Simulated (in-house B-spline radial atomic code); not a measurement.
# Rg: numerical settings, good and bad

Aim: try Rg with numerical settings changed, some of them on purpose beyond sense, against a run with standard settings.

Program: in-house B-spline radial atomic code version 1. Level of theory: non-relativistic LDA (Slater, PW92), spin-polarised, spherical fractional occupations, point nucleus, basis-set limit. These are calculated values, not measurements, unless marked.

## (1) Starting point

| Quantity | Value |
| --- | --- |
| element | roentgenium (Z = 111) |
| charge | 0 |
| electrons | 111 |
| configuration | [Rn] 5f14 6d10 7s1 |
| Hamiltonian | non-relativistic |
| nucleus | point |

The outer shells:

[Rn] 5f14 6d10 7s1
```
[Rn] core
5f [↑↓][↑↓][↑↓][↑↓][↑↓][↑↓][↑↓]
6d [↑↓][↑↓][↑↓][↑↓][↑↓]
7s [↑ ]
```

Where spins are not typed, each open shell is filled with up spins first.

A run counts as converged when the orbital gradient is under the tolerance times 111 hartree (or under the basis's noise floor) and the energy moved by less than 1e-8 hartree times the root of its size. Energy differences under 1e-04 hartree are noise.

Settings of the run:

```ini
Z = 111
electrons = 111.0
configuration = [Rn] 5f14 6d10 7s1
hamiltonian = nr
method = lda,pw
spin_polarised = True
knot_spacing = 0.22
spline_order = 8
gauss_points = 12
box_radius = 50
max_iterations = 70
damping = 0.5
damped_steps = 3
diis_vectors = 10
tolerance = 1e-08
start = Thomas-Fermi
```

The reference is known from an earlier run: -40069.044952 hartree in all. Up to eight levels, counted from the top:

| orbital | occupation | energy (eV) | <r> (bohr) |
| --- | --- | --- | --- |
| 5f down | 7 | -83.156 | 0.6986 |
| 6s up | 1 | -71.804 | 1.190 |
| 6s down | 1 | -71.791 | 1.190 |
| 6p up | 3 | -46.746 | 1.299 |
| 6p down | 3 | -46.721 | 1.298 |
| 6d up | 5 | -8.862 | 1.788 |
| 6d down | 5 | -8.708 | 1.772 |
| 7s up | 1 | -4.250 | 3.597 |

## (2) Box radius 10; cap on iterations 50; number of damped steps 8

The settings differ from step 1 so:

```diff
@@ -9,6 +9,6 @@
 gauss_points = 12
-box_radius = 50
-max_iterations = 70
+box_radius = 10.0
+max_iterations = 50
 damping = 0.5
-damped_steps = 3
+damped_steps = 8
 diis_vectors = 10
```

Started as:

```console
$ python run_scf.py task.json out
```

task.json lists these runs, among others, and the program works through them in turn.

Results of the run (chosen fields of its result record, rounded):

```text
{
  "status": "converged",
  "warnings": ["6d up reaches the box edge", "6d down reaches the box edge", "7s up reaches the box edge"],
  "scf [iteration, energy, orbital gradient]": [
    [1, -40062.9720843, 1.28],
    [2, -40061.3610649, 0.526],
    [3, -40068.6417407, 0.0901],
    [4, -40068.9950312, 0.0256],
    [5, -40069.0403982, 0.00986],
    [6, -40069.0440649, 0.00224],
    [7, -40069.0444256, 0.00111],
    [8, -40069.0444605, 0.000263],
    [9, -40069.044464, 0.000134],
    [10, -40069.0444636, 0.000129],
    [11, -40069.0444644, 2.68e-05],
    [12, -40069.0444644, 2.3e-06],
    [13, -40069.0444644, 1.04e-07]
  ],
  "energy [hartree]": {"total": -40069.0444644, "kinetic": 40060.0349765, "nuclear": -95017.5560709, "coulomb": 15468.064826, "xc": -579.588195955},
  "orbitals [hartree, bohr; first row names the columns]": [
    ["name", "occ", "eps", "<r>"],
    ["1s up", 1.0, -5449.0039, 0.013611],
    ["1s down", 1.0, -5449.0036, 0.013611],
    ["2s up", 1.0, -981.95894, 0.056573],
    ["2s down", 1.0, -981.95891, 0.056573],
    ["2p up", 3.0, -956.10301, 0.047595],
    ["2p down", 3.0, -956.10296, 0.047595],
    ["3s up", 1.0, -263.5493, 0.13887],
    ["3s down", 1.0, -263.54921, 0.13887],
    ["3p up", 3.0, -250.3198, 0.13108],
    ["3p down", 3.0, -250.31971, 0.13108],
    ["3d up", 5.0, -225.50389, 0.11274],
    ["3d down", 5.0, -225.50383, 0.11274],
    ["4s up", 1.0, -73.710547, 0.28708],
    ["4s down", 1.0, -73.71041, 0.28708],
    ["4p up", 3.0, -67.196733, 0.28394],
    ["4p down", 3.0, -67.196599, 0.28394],
    ["4d up", 5.0, -54.923722, 0.275],
    ["4d down", 5.0, -54.923604, 0.275],
    ["5s up", 1.0, -17.63522, 0.56207],
    ["5s down", 1.0, -17.63498, 0.56207],
    ["5p up", 3.0, -14.796673, 0.57555],
    ["5p down", 3.0, -14.796416, 0.57555],
    ["4f up", 7.0, -37.616226, 0.25344],
    ["4f down", 7.0, -37.616119, 0.25344],
    ["5d up", 5.0, -9.6352858, 0.60821],
    ["5d down", 5.0, -9.6349909, 0.60821],
    ["6s up", 1.0, -2.6373868, 1.1902],
    ["6s down", 1.0, -2.6369266, 1.1898],
    ["6p up", 3.0, -1.7165391, 1.2995],
    ["6p down", 3.0, -1.7155981, 1.2984],
    ["5f up", 7.0, -3.0549104, 0.69865],
    ["5f down", 7.0, -3.0545581, 0.69864],
    ["6d up", 5.0, -0.32436605, 1.7888],
    ["6d down", 5.0, -0.31867123, 1.7725],
    ["7s up", 1.0, -0.15480579, 3.5578]
  ],
  "sum_r [bohr^k]": {"-1": 856.014, "1": 63.17149, "2": 84.09098},
  "energy_minus_base [hartree]": 0.000487655612
}
```

Wall time 0.25 s (1 thread, shared host).

energy_minus_base is the energy less that of the reference run.

It converged, but the warnings show orbitals that are unbound or carry amplitude at the edge of the box (from a small box or a coarse basis), so the numbers can't be trusted as the atom's.

## (3) Knot spacing (logarithmic) 2; first knot 9.01e-07; cap on iterations 60

Settings of the run:

```ini
Z = 111
electrons = 111.0
configuration = [Rn] 5f14 6d10 7s1
hamiltonian = nr
method = lda,pw
spin_polarised = True
knot_spacing = 2.0
spline_order = 8
gauss_points = 12
box_radius = 50
first_knot = 9.01e-07
max_iterations = 60
damping = 0.5
damped_steps = 3
diis_vectors = 10
tolerance = 1e-08
start = Thomas-Fermi
```

From the record:

```text
{
  "status": "converged",
  "warnings": ["3p up reaches the box edge", "3p down reaches the box edge", "4s up reaches the box edge", "4s down reaches the box edge", "4p up reaches the box edge", "4p down reaches the box edge", "4d up reaches the box edge", "4d down reaches the box edge", "5s up reaches the box edge", "5s down reaches the box edge", "5p up reaches the box edge", "5p down reaches the box edge", "5d up reaches the box edge", "5d down reaches the box edge", "6s up reaches the box edge", "6s down reaches the box edge", "6p up reaches the box edge", "6p down reaches the box edge", "5f up reaches the box edge", "5f down reaches the box edge", "6d up reaches the box edge", "6d down reaches the box edge"],
  "scf [iteration, energy, orbital gradient]": [
    [1, -32177.9145775, 21.5],
    [2, -32367.2110158, 1.82],
    [3, -32367.8952931, 0.831],
    [4, -32368.0846595, 0.381],
    [5, -32368.1647718, 0.0313],
    [6, -32368.1650519, 0.000156],
    [7, -32368.1650521, 7.77e-06]
  ],
  "energy [hartree]": {"total": -32368.1650521, "kinetic": 33473.5296676, "nuclear": -73258.7643922, "coulomb": 7772.3982161, "xc": -355.328543687},
  "orbitals [hartree, bohr; first row names the columns]": [
    ["name", "occ", "eps", "<r>"],
    ["1s up", 1.0, -5170.2319, 0.014484],
    ["1s down", 1.0, -5170.2319, 0.014484],
    ["2s up", 1.0, -833.14637, 0.093521],
    ["2s down", 1.0, -833.14636, 0.093521],
    ["2p up", 3.0, -1000.9862, 0.10688],
    ["2p down", 3.0, -1000.9862, 0.10688],
    ["3s up", 1.0, -178.47129, 0.43586],
    ["3s down", 1.0, -178.4712, 0.43586],
    ["3p up", 3.0, -194.13232, 0.45109],
    ["3p down", 3.0, -194.13222, 0.45108],
    ["3d up", 5.0, -227.51336, 0.32574],
    ["3d down", 5.0, -227.51329, 0.32573],
    ["4s up", 1.0, -37.12999, 1.0817],
    ["4s down", 1.0, -37.129747, 1.0816],
    ["4p up", 3.0, -37.979362, 1.0798],
    ["4p down", 3.0, -37.979107, 1.0798],
    ["4d up", 5.0, -40.665593, 0.99036],
    ["4d down", 5.0, -40.665356, 0.99034],
    ["5s up", 1.0, -7.6630956, 2.0301],
    ["5s down", 1.0, -7.6625959, 2.0299],
    ["5p up", 3.0, -7.584831, 2.0209],
    ["5p down", 3.0, -7.5843259, 2.0207],
    ["4f up", 7.0, -117.81962, 0.36751],
    ["4f down", 7.0, -117.81956, 0.36751],
    ["5d up", 5.0, -7.5051981, 1.9661],
    ["5d down", 5.0, -7.504704, 1.9659],
    ["6s up", 1.0, -1.2915804, 3.276],
    ["6s down", 1.0, -1.2906955, 3.2763],
    ["6p up", 3.0, -1.2147582, 3.2647],
    ["6p down", 3.0, -1.2138963, 3.2651],
    ["5f up", 7.0, -27.678864, 1.0428],
    ["5f down", 7.0, -27.67864, 1.0427],
    ["6d up", 5.0, -1.0640647, 3.2282],
    ["6d down", 5.0, -1.0632555, 3.2285],
    ["7s up", 1.0, -0.17397301, 5.8473]
  ],
  "sum_r [bohr^k]": {"-1": 659.9889, "1": 146.0986, "2": 491.5377},
  "energy_minus_base [hartree]": 7700.8799
}
```

It took 0.12 s on 1 thread, shared host.

It converged, but the warnings show orbitals that are unbound or carry amplitude at the edge of the box (from a small box or a coarse basis), so the numbers can't be trusted as the atom's.

## (4) Knot spacing (logarithmic) 0.55; spline order 3; cap on iterations 75; convergence tolerance 1e-13

Settings of the run:

```ini
Z = 111
electrons = 111.0
configuration = [Rn] 5f14 6d10 7s1
hamiltonian = nr
method = lda,pw
spin_polarised = True
knot_spacing = 0.55
spline_order = 3
gauss_points = 12
box_radius = 50
max_iterations = 75
damping = 0.5
damped_steps = 3
diis_vectors = 10
tolerance = 1e-13
start = Thomas-Fermi
```

From the record:

```text
{
  "status": "converged",
  "scf [iteration, energy, orbital gradient]": [
    [1, -39917.6657133, 2.93],
    [2, -39918.4399067, 2.14],
    [3, -39933.2245231, 0.0681],
    [4, -39933.2514724, 0.0139],
    [5, -39933.252198, 0.0131],
    [6, -39933.2526454, 0.00214],
    [7, -39933.2526605, 0.00141],
    [8, -39933.2526742, 6.09e-05],
    [9, -39933.2526742, 3.38e-06],
    [10, -39933.2526742, 1.41e-07]
  ],
  "energy [hartree]": {"total": -39933.2526742, "kinetic": 39991.9703934, "nuclear": -94592.7982878, "coulomb": 15242.4099952, "xc": -574.83477504},
  "orbitals [hartree, bohr; first row names the columns]": [
    ["name", "occ", "eps", "<r>"],
    ["1s up", 1.0, -5448.1228, 0.013638],
    ["1s down", 1.0, -5448.1226, 0.013638],
    ["2s up", 1.0, -980.67009, 0.057081],
    ["2s down", 1.0, -980.67007, 0.057081],
    ["2p up", 3.0, -958.09312, 0.047795],
    ["2p down", 3.0, -958.09308, 0.047795],
    ["3s up", 1.0, -261.74113, 0.14155],
    ["3s down", 1.0, -261.74106, 0.14155],
    ["3p up", 3.0, -250.72756, 0.13273],
    ["3p down", 3.0, -250.72749, 0.13273],
    ["3d up", 5.0, -228.07906, 0.11318],
    ["3d down", 5.0, -228.07902, 0.11318],
    ["4s up", 1.0, -72.127556, 0.30135],
    ["4s down", 1.0, -72.127492, 0.30135],
    ["4p up", 3.0, -67.064938, 0.2944],
    ["4p down", 3.0, -67.064875, 0.2944],
    ["4d up", 5.0, -56.506719, 0.28],
    ["4d down", 5.0, -56.506665, 0.28],
    ["5s up", 1.0, -16.186564, 0.6208],
    ["5s down", 1.0, -16.186465, 0.6208],
    ["5p up", 3.0, -14.169202, 0.62076],
    ["5p down", 3.0, -14.169102, 0.62076],
    ["4f up", 7.0, -40.140094, 0.25392],
    ["4f down", 7.0, -40.140036, 0.25392],
    ["5d up", 5.0, -10.035608, 0.62829],
    ["5d down", 5.0, -10.035502, 0.62829],
    ["6s up", 1.0, -2.1554413, 1.3409],
    ["6s down", 1.0, -2.1548958, 1.3405],
    ["6p up", 3.0, -1.5145237, 1.4149],
    ["6p down", 3.0, -1.5136361, 1.4139],
    ["5f up", 7.0, -3.9924098, 0.67567],
    ["5f down", 7.0, -3.9922756, 0.67567],
    ["6d up", 5.0, -0.38759408, 1.7712],
    ["6d down", 5.0, -0.38403614, 1.7597],
    ["7s up", 1.0, -0.12336291, 4.1655]
  ],
  "sum_r [bohr^k]": {"-1": 852.1874, "1": 65.0597, "2": 91.41933},
  "energy_minus_base [hartree]": 135.792278
}
```

Wall time 0.16 s (1 thread, shared host).

## (5) Knot spacing (logarithmic) 0.4; Gauss points an interval 4; cap on iterations 3

Settings of the run:

```ini
Z = 111
electrons = 111.0
configuration = [Rn] 5f14 6d10 7s1
hamiltonian = nr
method = lda,pw
spin_polarised = True
knot_spacing = 0.4
spline_order = 8
gauss_points = 4
box_radius = 50
max_iterations = 3
damping = 0.5
damped_steps = 3
diis_vectors = 10
tolerance = 1e-08
start = Thomas-Fermi
```

From the record:

```text
{
  "status": "not_converged",
  "scf [iteration, energy, orbital gradient]": [
    [1, -40062.8447561, 2.18],
    [2, -40061.2253523, 0.915],
    [3, -40068.5337667, 0.148]
  ],
  "energy [hartree]": {"total": -40068.5337667, "kinetic": 40034.9835571, "nuclear": -94904.658856, "coulomb": 15379.1818904, "xc": -578.040358088}
}
```

Wall time 0.05 s (1 thread, shared host).

Not converged after 3 iterations; the orbital gradient stood at 0.15, so this energy is not a result. It was still falling, so a higher cap would help.

## (6) Configuration [Rn] 5f14 6d10 7s1 9s2 9p6

Settings of the run:

```ini
Z = 111
electrons = 119.0
configuration = [Rn] 5f14 6d10 7s1 9s2 9p6
hamiltonian = nr
method = lda,pw
spin_polarised = True
knot_spacing = 0.22
spline_order = 8
gauss_points = 12
box_radius = 50
max_iterations = 100
damping = 0.5
damped_steps = 3
diis_vectors = 10
tolerance = 1e-08
start = Thomas-Fermi
```

From the record:

```text
{
  "status": "converged",
  "warnings": ["7s up has a positive eigenvalue: unbound, held by the box", "9s up has a positive eigenvalue: unbound, held by the box", "9s down has a positive eigenvalue: unbound, held by the box", "9p up has a positive eigenvalue: unbound, held by the box", "9p down has a positive eigenvalue: unbound, held by the box"],
  "scf [iteration, energy, orbital gradient]": [
    [1, -40061.974762, 1.28],
    [2, -40060.5003396, 0.525],
    [3, -40067.8036204, 0.0892],
    [4, -40068.1254193, 0.0234],
    [5, -40067.6839397, 0.0365],
    [6, -40067.9350913, 0.0114],
    [7, -40068.2552469, 0.0159],
    [8, -40068.2709231, 0.00906],
    [9, -40068.2775533, 0.0041],
    [10, -40066.1486049, 0.0597],
    [11, -40066.0839577, 0.0614],
    [12, -40066.0789837, 0.0616],
    [13, -40066.0790032, 0.0616],
    [14, -40066.0757006, 0.0617],
    [15, -40066.0683808, 0.062],
    [16, -40066.0397279, 0.0631],
    [17, -40066.0430523, 0.063],
    [18, -40066.069397, 0.062],
    [19, -40066.0584616, 0.0624],
    [20, -40039.1285118, 0.238],
    [21, -40039.2233459, 0.214],
    [22, -40065.2303864, 0.174],
    [23, -40067.1418146, 0.161],
    [24, -40066.2216578, 0.131],
    [25, -40067.943847, 0.0777],
    [26, -40068.0272348, 0.0542],
    [27, -40068.213425, 0.0589],
    [28, -40068.2976757, 0.0486],
    [29, -40068.3621125, 0.0392],
    [30, -40067.7150558, 0.0183],
    [31, -40067.6086202, 0.0159],
    [32, -40067.8573827, 0.013],
    [33, -40067.9801552, 0.0104],
    [34, -40067.7497572, 0.019],
    [35, -40068.1088779, 0.00455],
    [36, -40068.1375404, 0.00127],
    [37, -40068.1377266, 0.000272],
    [38, -40068.1378152, 9.31e-05],
    [39, -40068.1378206, 3.67e-05],
    [40, -40068.1378209, 1.35e-05],
    [41, -40068.137821, 1.83e-06],
    [42, -40068.137821, 2.75e-07]
  ],
  "energy [hartree]": {"total": -40068.1378211, "kinetic": 40060.2720953, "nuclear": -95048.2545384, "coulomb": 15499.6984109, "xc": -579.853788864},
  "orbitals [hartree, bohr; first row names the columns]": [
    ["name", "occ", "eps", "<r>"],
    ["1s up", 1.0, -5448.7273, 0.013611],
    ["1s down", 1.0, -5448.727, 0.013611],
    ["2s up", 1.0, -981.68235, 0.056573],
    ["2s down", 1.0, -981.68232, 0.056573],
    ["2p up", 3.0, -955.82642, 0.047595],
    ["2p down", 3.0, -955.82637, 0.047595],
    ["3s up", 1.0, -263.27271, 0.13887],
    ["3s down", 1.0, -263.27263, 0.13887],
    ["3p up", 3.0, -250.04321, 0.13108],
    ["3p down", 3.0, -250.04313, 0.13108],
    ["3d up", 5.0, -225.2273, 0.11274],
    ["3d down", 5.0, -225.22725, 0.11274],
    ["4s up", 1.0, -73.43396, 0.28708],
    ["4s down", 1.0, -73.433825, 0.28708],
    ["4p up", 3.0, -66.920146, 0.28394],
    ["4p down", 3.0, -66.920014, 0.28394],
    ["4d up", 5.0, -54.647135, 0.275],
    ["4d down", 5.0, -54.647019, 0.275],
    ["5s up", 1.0, -17.35863, 0.56207],
    ["5s down", 1.0, -17.358394, 0.56207],
    ["5p up", 3.0, -14.520083, 0.57555],
    ["5p down", 3.0, -14.519829, 0.57555],
    ["4f up", 7.0, -37.339639, 0.25344],
    ["4f down", 7.0, -37.339534, 0.25344],
    ["5d up", 5.0, -9.3586948, 0.60821],
    ["5d down", 5.0, -9.3584041, 0.60821],
    ["6s up", 1.0, -2.3607904, 1.1902],
    ["6s down", 1.0, -2.3603398, 1.1898],
    ["6p up", 3.0, -1.4399379, 1.2995],
    ["6p down", 3.0, -1.4390123, 1.2984],
    ["5f up", 7.0, -2.778318, 0.69865],
    ["5f down", 7.0, -2.7779707, 0.69864],
    ["6d up", 5.0, -0.047704732, 1.7887],
    ["6d down", 5.0, -0.042061335, 1.7724],
    ["7s up", 1.0, 0.12136629, 3.607],
    ["9s up", 1.0, 0.20290836, 35.47],
    ["9s down", 1.0, 0.20290008, 35.469],
    ["9p up", 3.0, 0.2254303, 29.767],
    ["9p down", 3.0, 0.22544533, 29.929]
  ],
  "sum_r [bohr^k]": {"-1": 856.2906, "1": 313.2458, "2": 8494.113},
  "energy_minus_base [hartree]": 0.907131042
}
```

Wall time 0.98 s (1 thread, shared host).

It converged, but the warnings show orbitals that are unbound or carry amplitude at the edge of the box (from a small box or a coarse basis), so the numbers can't be trusted as the atom's.

## (7) What each setting did

| run | outcome | iterations | energy less the reference (hartree) |
| --- | --- | --- | --- |
| reference | converged | 10 | 0 |
| box radius 10; cap on iterations 50; number of damped steps 8 | converged | 13 | +0.000488 |
| knot spacing (logarithmic) 2; first knot 9.01e-07; cap on iterations 60 | converged | 7 | +7.7e+03 |
| knot spacing (logarithmic) 0.55; spline order 3; cap on iterations 75; convergence tolerance 1e-13 | converged | 10 | +136 |
| knot spacing (logarithmic) 0.4; Gauss points an interval 4; cap on iterations 3 | not converged | 3 | - |
| Configuration [Rn] 5f14 6d10 7s1 9s2 9p6 | converged | 42 | other system or model |

What this shows: Of 5 changed inputs, 3 converged to another value, 1 changed the system or the model and 1 did not converge. The worst converged miss is +7.7e+03 hartree (knot spacing (logarithmic) 2; first knot 9.01e-07; cap on iterations 60): that the iterations converge says nothing of the basis, the quadrature or the box.
